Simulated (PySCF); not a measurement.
# C₅H₅FO: spin-spin couplings at several levels of theory, part 2 of 4

PySCF 2.14.0. Atoms count from 0. Earlier steps stand in the parts before.

## (5) Indirect couplings: PBE/pcJ-1

The job: settings as JSON, then the geometry in Å.

```
{"job": {"kind": "j", "xc": "PBE", "basis": "pcJ-1"}, "charge": 0, "multiplicity": 1}
F     -0.691700    -0.308475     2.097069
C     -0.754239    -0.518414     0.714205
C      0.524958    -1.119578     0.246092
C      1.381504    -0.450459    -0.534723
O      1.144711     0.778761    -1.042254
C     -0.045932     1.345856    -0.751240
C     -0.981588     0.779002     0.020153
H     -1.605257    -1.208248     0.573363
H      0.801304    -2.116092     0.595591
H      2.347864    -0.837819    -0.861378
H     -0.158349     2.313225    -1.243434
H     -1.921791     1.310243     0.179412
```

Level: PBE/pcJ-1 indirect spin-spin coupling, non-relativistic, gas phase.

The program printed:

```text
coarse grid: 10704 points
cycle   1  E = -367.9804154145  dE =  9.712e-01  |g| = 7.045e-01  |ddm| = 3.097e+00
cycle   2  E = -367.8206666206  dE =  1.597e-01  |g| = 1.190e+00  |ddm| = 1.658e+00
cycle   3  E = -368.0643661495  dE = -2.437e-01  |g| = 1.875e-01  |ddm| = 1.169e+00
cycle   4  E = -368.0699783078  dE = -5.612e-03  |g| = 9.812e-02  |ddm| = 2.409e-01
cycle   5  E = -368.0717023185  dE = -1.724e-03  |g| = 5.179e-02  |ddm| = 1.142e-01
cycle   6  E = -368.0722849250  dE = -5.826e-04  |g| = 1.030e-02  |ddm| = 4.469e-02
cycle   7  E = -368.0723063760  dE = -2.145e-05  |g| = 3.263e-03  |ddm| = 9.531e-03
cycle   8  E = -368.0723083945  dE = -2.018e-06  |g| = 6.160e-04  |ddm| = 2.519e-03
final grid: 105712 points
cycle   9  E = -368.1520158510  dE = -2.197e-04  |g| = 1.969e-02  |ddm| = 3.088e-02
cycle  10  E = -368.1517639474  dE =  2.519e-04  |g| = 4.203e-02  |ddm| = 3.884e-02
cycle  11  E = -368.1520720446  dE = -3.081e-04  |g| = 7.112e-03  |ddm| = 3.071e-02
cycle  12  E = -368.1520844210  dE = -1.238e-05  |g| = 2.278e-03  |ddm| = 7.564e-03
cycle  13  E = -368.1520854734  dE = -1.052e-06  |g| = 8.897e-04  |ddm| = 2.523e-03
cycle  14  E = -368.1520856442  dE = -1.708e-07  |g| = 7.260e-05  |ddm| = 8.602e-04
cycle  15  E = -368.1520856451  dE = -9.053e-10  |g| = 2.618e-05  |ddm| = 7.919e-05
converged SCF energy = -368.1520856451

Indirect spin-spin couplings (Hz)
  i      j    bonds     total        FC       PSO       DSO        SD
  0 F    1 C    1   -253.160  -299.982    24.825     0.874    21.123
  0 F    2 C    2     22.024    21.454    -0.702     0.051     1.221
  0 F    3 C    3     -0.735     1.309    -1.079    -0.181    -0.784
  0 F    4 O    4     -6.391    -4.952     0.253     0.119    -1.811
  0 F    5 C    3     -0.808     1.269    -1.104    -0.182    -0.791
  0 F    6 C    2     21.975    21.299    -0.661     0.049     1.288
  0 F    7 H    2     63.669    61.319     7.151    -0.791    -4.011
  0 F    8 H    3      1.196    -0.970     2.235    -0.408     0.339
  0 F    9 H    4     -2.150    -2.703     1.166    -1.243     0.630
  0 F   10 H    4     -2.126    -2.679     1.167    -1.246     0.632
  0 F   11 H    3      1.034    -1.141     2.256    -0.428     0.346
  1 C    2 C    1     42.947    44.439    -1.800     0.308         -
  1 C    3 C    2     -0.628    -0.750     0.098     0.024         -
  1 C    4 O    3     -3.396    -3.495     0.097     0.001         -
  1 C    5 C    2     -0.619    -0.744     0.101     0.025         -
  1 C    6 C    1     43.002    44.494    -1.799     0.307         -
  1 C    7 H    1    152.534   151.793    -0.539     1.281         -
  1 C    8 H    2      0.667     0.931    -0.162    -0.102         -
  1 C    9 H    3      5.781     5.828     0.370    -0.418         -
  1 C   10 H    3      5.783     5.830     0.371    -0.417         -
  1 C   11 H    2      0.757     1.022    -0.162    -0.103         -
  2 C    3 C    1     73.177    81.529    -8.618     0.266         -
  2 C    4 O    2      4.381     1.986     2.373     0.022         -
  2 C    5 C    3      7.899     7.876     0.014     0.009         -
  2 C    6 C    2      0.534    -0.036     0.530     0.041         -
  2 C    7 H    2     -2.447    -2.268    -0.159    -0.020         -
  2 C    8 H    1    160.583   159.246     0.363     0.974         -
  2 C    9 H    2      9.010    10.210    -0.798    -0.402         -
  2 C   10 H    4     -0.825    -0.707     0.347    -0.465         -
  2 C   11 H    3      5.658     5.622     0.483    -0.447         -
  3 C    4 O    1     32.123    27.441     4.819    -0.137         -
  3 C    5 C    2     -3.294    -2.778    -0.471    -0.045         -
  3 C    6 C    3      7.892     7.870     0.014     0.009         -
  3 C    7 H    3      4.496     4.506     0.343    -0.353         -
  3 C    8 H    2      8.780    10.267    -1.234    -0.253         -
  3 C    9 H    1    186.452   185.652    -0.239     1.039         -
  3 C   10 H    3      7.475     7.680     0.441    -0.646         -
  4 O    5 C    1     32.123    27.425     4.835    -0.137         -
  4 O    6 C    2      4.390     1.989     2.379     0.022         -
  4 O    7 H    4     -0.921    -1.076    -0.046     0.201         -
  4 O    8 H    3     -2.445    -3.103     0.367     0.291         -
  4 O    9 H    2    -23.933   -24.408     0.369     0.106         -
  4 O   10 H    2    -23.960   -24.438     0.371     0.106         -
  4 O   11 H    3     -2.435    -3.095     0.369     0.291         -
  5 C    6 C    1     73.049    81.404    -8.620     0.266         -
  5 C    7 H    3      4.478     4.486     0.344    -0.352         -
  5 C    9 H    3      7.461     7.666     0.441    -0.646         -
  5 C   10 H    1    186.372   185.573    -0.239     1.039         -
  5 C   11 H    2      8.745    10.234    -1.238    -0.252         -
  6 C    7 H    2     -2.508    -2.327    -0.162    -0.018         -
  6 C    8 H    3      5.643     5.608     0.483    -0.447         -
  6 C    9 H    4     -0.828    -0.709     0.347    -0.465         -
  6 C   10 H    2      9.000    10.201    -0.799    -0.401         -
  6 C   11 H    1    160.627   159.289     0.365     0.973         -
  7 H    8 H    3      4.652     4.696     0.268    -0.312         -
  7 H    9 H    4     -0.188    -0.097     1.608    -1.699         -
  7 H   10 H    4     -0.184    -0.094     1.605    -1.695         -
  7 H   11 H    3      4.696     4.740     0.254    -0.298         -
  8 H    9 H    3      6.265     6.535     0.137    -0.407         -
  8 H   10 H    5      0.600     0.760     1.796    -1.955         -
  8 H   11 H    4      2.383     2.475     1.847    -1.940         -
  9 H   10 H    4      0.258     0.379     1.992    -2.113         -
  9 H   11 H    5      0.605     0.765     1.795    -1.954         -
 10 H   11 H    3      6.263     6.534     0.132    -0.403         -
```

Wall time 32 s (1 thread of Arm Neoverse V1, shared host); peak memory 0.82 GiB.

In short: J(F0,C1) -253.2 Hz, J(C3,H9) 186.4 Hz, J(C2,H8) 160.6 Hz (means over like pairs).

## (6) J couplings: KT2/pcJ-1

The job, as its differences from that of step 5:

```diff
@@ -1,2 +1,2 @@
-{"job": {"kind": "j", "xc": "PBE", "basis": "pcJ-1"}, "charge": 0, "multiplicity": 1}
+{"job": {"kind": "j", "xc": "KT2", "basis": "pcJ-1"}, "charge": 0, "multiplicity": 1}
 F     -0.691700    -0.308475     2.097069
```

With the program's defaults for keys left out, this is: KT2/pcJ-1 indirect spin-spin coupling, non-relativistic, gas phase.

The program printed:

```text
coarse grid: 10704 points
cycle   1  E = -374.2510065547  dE =  1.016e+00  |g| = 8.337e-01  |ddm| = 3.088e+00
cycle   2  E = -373.9912547605  dE =  2.598e-01  |g| = 1.493e+00  |ddm| = 2.186e+00
cycle   3  E = -374.3588695051  dE = -3.676e-01  |g| = 2.044e-01  |ddm| = 1.700e+00
cycle   4  E = -374.3667096250  dE = -7.840e-03  |g| = 7.207e-02  |ddm| = 2.490e-01
cycle   5  E = -374.3676272568  dE = -9.176e-04  |g| = 2.687e-02  |ddm| = 7.337e-02
cycle   6  E = -374.3677135996  dE = -8.634e-05  |g| = 1.442e-02  |ddm| = 2.724e-02
cycle   7  E = -374.3677524872  dE = -3.889e-05  |g| = 5.191e-03  |ddm| = 1.436e-02
cycle   8  E = -374.3677595217  dE = -7.034e-06  |g| = 9.459e-04  |ddm| = 4.936e-03
final grid: 105712 points
cycle   9  E = -374.4554264486  dE = -1.019e-03  |g| = 3.354e-02  |ddm| = 4.967e-02
cycle  10  E = -374.4550345679  dE =  3.919e-04  |g| = 5.785e-02  |ddm| = 6.526e-02
cycle  11  E = -374.4555761769  dE = -5.416e-04  |g| = 6.259e-03  |ddm| = 5.127e-02
cycle  12  E = -374.4555801583  dE = -3.981e-06  |g| = 3.057e-03  |ddm| = 7.617e-03
cycle  13  E = -374.4555820388  dE = -1.881e-06  |g| = 1.410e-03  |ddm| = 3.359e-03
cycle  14  E = -374.4555825234  dE = -4.846e-07  |g| = 2.318e-04  |ddm| = 1.357e-03
cycle  15  E = -374.4555825372  dE = -1.386e-08  |g| = 2.116e-05  |ddm| = 2.633e-04
cycle  16  E = -374.4555825373  dE = -6.730e-11  |g| = 8.965e-06  |ddm| = 2.669e-05
converged SCF energy = -374.4555825373

Indirect spin-spin couplings (Hz)
  i      j    bonds     total        FC       PSO       DSO        SD
  0 F    1 C    1   -246.087  -291.364    22.562     0.874    21.842
  0 F    2 C    2     16.282    15.493    -0.595     0.050     1.333
  0 F    3 C    3     -3.155    -1.253    -1.014    -0.181    -0.706
  0 F    4 O    4     -6.264    -4.130     0.152     0.120    -2.406
  0 F    5 C    3     -3.215    -1.278    -1.038    -0.182    -0.716
  0 F    6 C    2     16.215    15.311    -0.552     0.048     1.408
  0 F    7 H    2     70.043    68.856     6.642    -0.808    -4.647
  0 F    8 H    3      0.202    -1.996     2.208    -0.414     0.405
  0 F    9 H    4     -3.326    -3.961     1.163    -1.246     0.719
  0 F   10 H    4     -3.297    -3.934     1.163    -1.249     0.722
  0 F   11 H    3      0.057    -2.151     2.229    -0.434     0.413
  1 C    2 C    1     33.379    34.751    -1.678     0.307         -
  1 C    3 C    2     -1.234    -1.353     0.095     0.025         -
  1 C    4 O    3     -3.117    -3.202     0.084     0.001         -
  1 C    5 C    2     -1.223    -1.346     0.098     0.025         -
  1 C    6 C    1     33.416    34.788    -1.678     0.307         -
  1 C    7 H    1    164.323   163.613    -0.554     1.265         -
  1 C    8 H    2      0.439     0.694    -0.151    -0.103         -
  1 C    9 H    3      6.552     6.599     0.372    -0.419         -
  1 C   10 H    3      6.556     6.601     0.373    -0.418         -
  1 C   11 H    2      0.535     0.790    -0.151    -0.105         -
  2 C    3 C    1     60.568    68.198    -7.895     0.265         -
  2 C    4 O    2      5.247     2.957     2.268     0.022         -
  2 C    5 C    3      7.321     7.307     0.005     0.009         -
  2 C    6 C    2     -0.200    -0.705     0.464     0.041         -
  2 C    7 H    2     -2.659    -2.477    -0.159    -0.023         -
  2 C    8 H    1    172.292   170.989     0.346     0.956         -
  2 C    9 H    2     10.604    11.746    -0.738    -0.404         -
  2 C   10 H    4     -1.112    -0.989     0.344    -0.466         -
  2 C   11 H    3      6.346     6.315     0.479    -0.448         -
  3 C    4 O    1     36.032    31.689     4.479    -0.137         -
  3 C    5 C    2     -3.829    -3.332    -0.453    -0.045         -
  3 C    6 C    3      7.309     7.295     0.005     0.009         -
  3 C    7 H    3      4.863     4.872     0.345    -0.354         -
  3 C    8 H    2     10.658    12.067    -1.153    -0.256         -
  3 C    9 H    1    201.710   200.954    -0.261     1.017         -
  3 C   10 H    3      8.038     8.237     0.449    -0.648         -
  3 C   11 H    4     -0.191    -0.085     0.349    -0.456         -
  4 O    5 C    1     36.042    31.685     4.494    -0.137         -
  4 O    6 C    2      5.257     2.961     2.274     0.022         -
  4 O    7 H    4     -0.865    -1.024    -0.043     0.202         -
  4 O    8 H    3     -2.565    -3.219     0.362     0.292         -
  4 O    9 H    2    -27.297   -27.738     0.334     0.107         -
  4 O   10 H    2    -27.314   -27.757     0.335     0.107         -
  4 O   11 H    3     -2.555    -3.211     0.364     0.292         -
  5 C    6 C    1     60.458    68.090    -7.897     0.265         -
  5 C    7 H    3      4.846     4.854     0.346    -0.353         -
  5 C    8 H    4     -0.181    -0.075     0.350    -0.456         -
  5 C    9 H    3      8.025     8.223     0.449    -0.648         -
  5 C   10 H    1    201.616   200.860    -0.261     1.017         -
  5 C   11 H    2     10.621    12.032    -1.156    -0.255         -
  6 C    7 H    2     -2.719    -2.536    -0.163    -0.021         -
  6 C    8 H    3      6.328     6.297     0.480    -0.448         -
  6 C    9 H    4     -1.116    -0.993     0.344    -0.467         -
  6 C   10 H    2     10.596    11.739    -0.739    -0.404         -
  6 C   11 H    1    172.346   171.042     0.349     0.955         -
  7 H    8 H    3      5.525     5.575     0.272    -0.321         -
  7 H    9 H    4     -0.449    -0.356     1.611    -1.704         -
  7 H   10 H    4     -0.444    -0.352     1.608    -1.700         -
  7 H   11 H    3      5.577     5.627     0.258    -0.308         -
  8 H    9 H    3      7.529     7.811     0.136    -0.419         -
  8 H   10 H    5      0.941     1.104     1.796    -1.960         -
  8 H   11 H    4      3.196     3.290     1.851    -1.945         -
  9 H   10 H    4      0.368     0.491     1.998    -2.121         -
  9 H   11 H    5      0.949     1.112     1.796    -1.959         -
 10 H   11 H    3      7.527     7.810     0.131    -0.414         -
```

It took 34 s on 1 thread of Arm Neoverse V1, shared host; peak memory 0.81 GiB.

Key values: J(F0,C1) -246.1 Hz, J(C3,H9) 201.7 Hz, J(C2,H8) 172.3 Hz (means over like pairs).

## (7) Indirect couplings: PBE0/pcJ-1

The job, as its differences from that of step 6:

```diff
@@ -1,2 +1,2 @@
-{"job": {"kind": "j", "xc": "KT2", "basis": "pcJ-1"}, "charge": 0, "multiplicity": 1}
+{"job": {"kind": "j", "xc": "PBE0", "basis": "pcJ-1"}, "charge": 0, "multiplicity": 1}
 F     -0.691700    -0.308475     2.097069
```

With the program's defaults for keys left out, this is: PBE0/pcJ-1 indirect spin-spin coupling, non-relativistic, gas phase.

The program printed:

```text
coarse grid: 10704 points
cycle   1  E = -368.0317748376  dE =  1.172e+00  |g| = 6.292e-01  |ddm| = 3.036e+00
cycle   2  E = -367.9847938442  dE =  4.698e-02  |g| = 8.553e-01  |ddm| = 1.082e+00
cycle   3  E = -368.1000767999  dE = -1.153e-01  |g| = 8.091e-02  |ddm| = 6.805e-01
cycle   4  E = -368.1010216304  dE = -9.448e-04  |g| = 3.902e-02  |ddm| = 9.045e-02
cycle   5  E = -368.1013075445  dE = -2.859e-04  |g| = 1.047e-02  |ddm| = 3.973e-02
cycle   6  E = -368.1013209916  dE = -1.345e-05  |g| = 5.671e-03  |ddm| = 1.010e-02
cycle   7  E = -368.1013273806  dE = -6.389e-06  |g| = 1.016e-03  |ddm| = 4.490e-03
final grid: 105712 points
cycle   8  E = -368.1598030791  dE = -1.414e-04  |g| = 1.198e-02  |ddm| = 2.201e-02
cycle   9  E = -368.1597533198  dE =  4.976e-05  |g| = 2.004e-02  |ddm| = 2.047e-02
cycle  10  E = -368.1598275189  dE = -7.420e-05  |g| = 2.351e-03  |ddm| = 1.430e-02
cycle  11  E = -368.1598288257  dE = -1.307e-06  |g| = 7.692e-04  |ddm| = 2.491e-03
cycle  12  E = -368.1598289443  dE = -1.186e-07  |g| = 2.439e-04  |ddm| = 7.376e-04
cycle  13  E = -368.1598289554  dE = -1.107e-08  |g| = 2.220e-05  |ddm| = 2.104e-04
cycle  14  E = -368.1598289555  dE = -8.151e-11  |g| = 7.401e-06  |ddm| = 2.460e-05
converged SCF energy = -368.1598289555

Indirect spin-spin couplings (Hz)
  i      j    bonds     total        FC       PSO       DSO        SD
  0 F    1 C    1   -221.763  -272.486    27.426     0.875    22.422
  0 F    2 C    2     23.700    23.072    -0.262     0.051     0.839
  0 F    3 C    3      2.776     4.327    -0.986    -0.181    -0.384
  0 F    4 O    4     -9.899    -8.401     0.315     0.119    -1.933
  0 F    5 C    3      2.671     4.262    -1.012    -0.182    -0.398
  0 F    6 C    2     23.667    22.937    -0.222     0.049     0.904
  0 F    7 H    2     63.104    60.881     7.334    -0.800    -4.311
  0 F    8 H    3      2.497     0.328     2.216    -0.412     0.364
  0 F    9 H    4     -3.750    -4.395     1.204    -1.244     0.685
  0 F   10 H    4     -3.711    -4.356     1.204    -1.248     0.689
  0 F   11 H    3      2.317     0.143     2.239    -0.432     0.367
  1 C    2 C    1     48.698    50.060    -1.669     0.307         -
  1 C    3 C    2     -1.536    -1.650     0.090     0.024         -
  1 C    4 O    3     -3.050    -3.149     0.098     0.001         -
  1 C    5 C    2     -1.529    -1.646     0.093     0.024         -
  1 C    6 C    1     48.759    50.121    -1.669     0.307         -
  1 C    7 H    1    158.125   157.408    -0.548     1.265         -
  1 C    8 H    2     -0.208     0.038    -0.143    -0.103         -
  1 C    9 H    3      6.440     6.489     0.370    -0.418         -
  1 C   10 H    3      6.444     6.492     0.370    -0.418         -
  1 C   11 H    2     -0.121     0.126    -0.142    -0.105         -
  2 C    3 C    1     79.181    87.850    -8.934     0.264         -
  2 C    4 O    2      4.080     1.655     2.403     0.022         -
  2 C    5 C    3      7.285     7.289    -0.013     0.009         -
  2 C    6 C    2     -0.341    -0.855     0.473     0.040         -
  2 C    7 H    2     -4.097    -3.932    -0.143    -0.022         -
  2 C    8 H    1    166.013   164.778     0.271     0.964         -
  2 C    9 H    2      7.179     8.399    -0.815    -0.404         -
  2 C   10 H    4     -0.908    -0.782     0.340    -0.466         -
  2 C   11 H    3      5.720     5.704     0.464    -0.447         -
  3 C    4 O    1     27.281    22.594     4.824    -0.137         -
  3 C    5 C    2     -3.669    -3.176    -0.448    -0.045         -
  3 C    6 C    3      7.280     7.284    -0.013     0.008         -
  3 C    7 H    3      5.214     5.225     0.343    -0.354         -
  3 C    8 H    2      5.950     7.505    -1.299    -0.256         -
  3 C    9 H    1    192.769   192.072    -0.324     1.021         -
  3 C   10 H    3      7.299     7.501     0.445    -0.647         -
  4 O    5 C    1     27.280    22.577     4.840    -0.137         -
  4 O    6 C    2      4.089     1.657     2.409     0.022         -
  4 O    7 H    4     -1.236    -1.384    -0.053     0.201         -
  4 O    8 H    3     -2.447    -3.090     0.352     0.292         -
  4 O    9 H    2    -22.900   -23.345     0.339     0.106         -
  4 O   10 H    2    -22.924   -23.371     0.341     0.106         -
  4 O   11 H    3     -2.436    -3.081     0.353     0.292         -
  5 C    6 C    1     79.053    87.726    -8.937     0.264         -
  5 C    7 H    3      5.192     5.202     0.344    -0.353         -
  5 C    9 H    3      7.287     7.488     0.446    -0.647         -
  5 C   10 H    1    192.688   191.991    -0.323     1.021         -
  5 C   11 H    2      5.916     7.474    -1.303    -0.254         -
  6 C    7 H    2     -4.160    -3.993    -0.147    -0.020         -
  6 C    8 H    3      5.704     5.687     0.464    -0.448         -
  6 C    9 H    4     -0.911    -0.785     0.340    -0.466         -
  6 C   10 H    2      7.170     8.390    -0.817    -0.403         -
  6 C   11 H    1    166.061   164.825     0.273     0.962         -
  7 H    8 H    3      4.868     4.909     0.278    -0.320         -
  7 H    9 H    4     -0.652    -0.556     1.606    -1.702         -
  7 H   10 H    4     -0.647    -0.551     1.603    -1.699         -
  7 H   11 H    3      4.912     4.953     0.264    -0.306         -
  8 H    9 H    3      7.160     7.435     0.141    -0.417         -
  8 H   10 H    5      0.490     0.653     1.794    -1.958         -
  8 H   11 H    4      2.355     2.452     1.845    -1.942         -
  9 H   10 H    4      0.198     0.316     1.999    -2.117         -
  9 H   11 H    5      0.496     0.659     1.793    -1.957         -
 10 H   11 H    3      7.158     7.434     0.136    -0.412         -
```

It took 41 s on 1 thread of Arm Neoverse V1, shared host; peak memory 0.95 GiB.

This run: J(F0,C1) -221.8 Hz, J(C3,H9) 192.7 Hz, J(C2,H8) 166.0 Hz (means over like pairs).

[end of part 2 of 4]
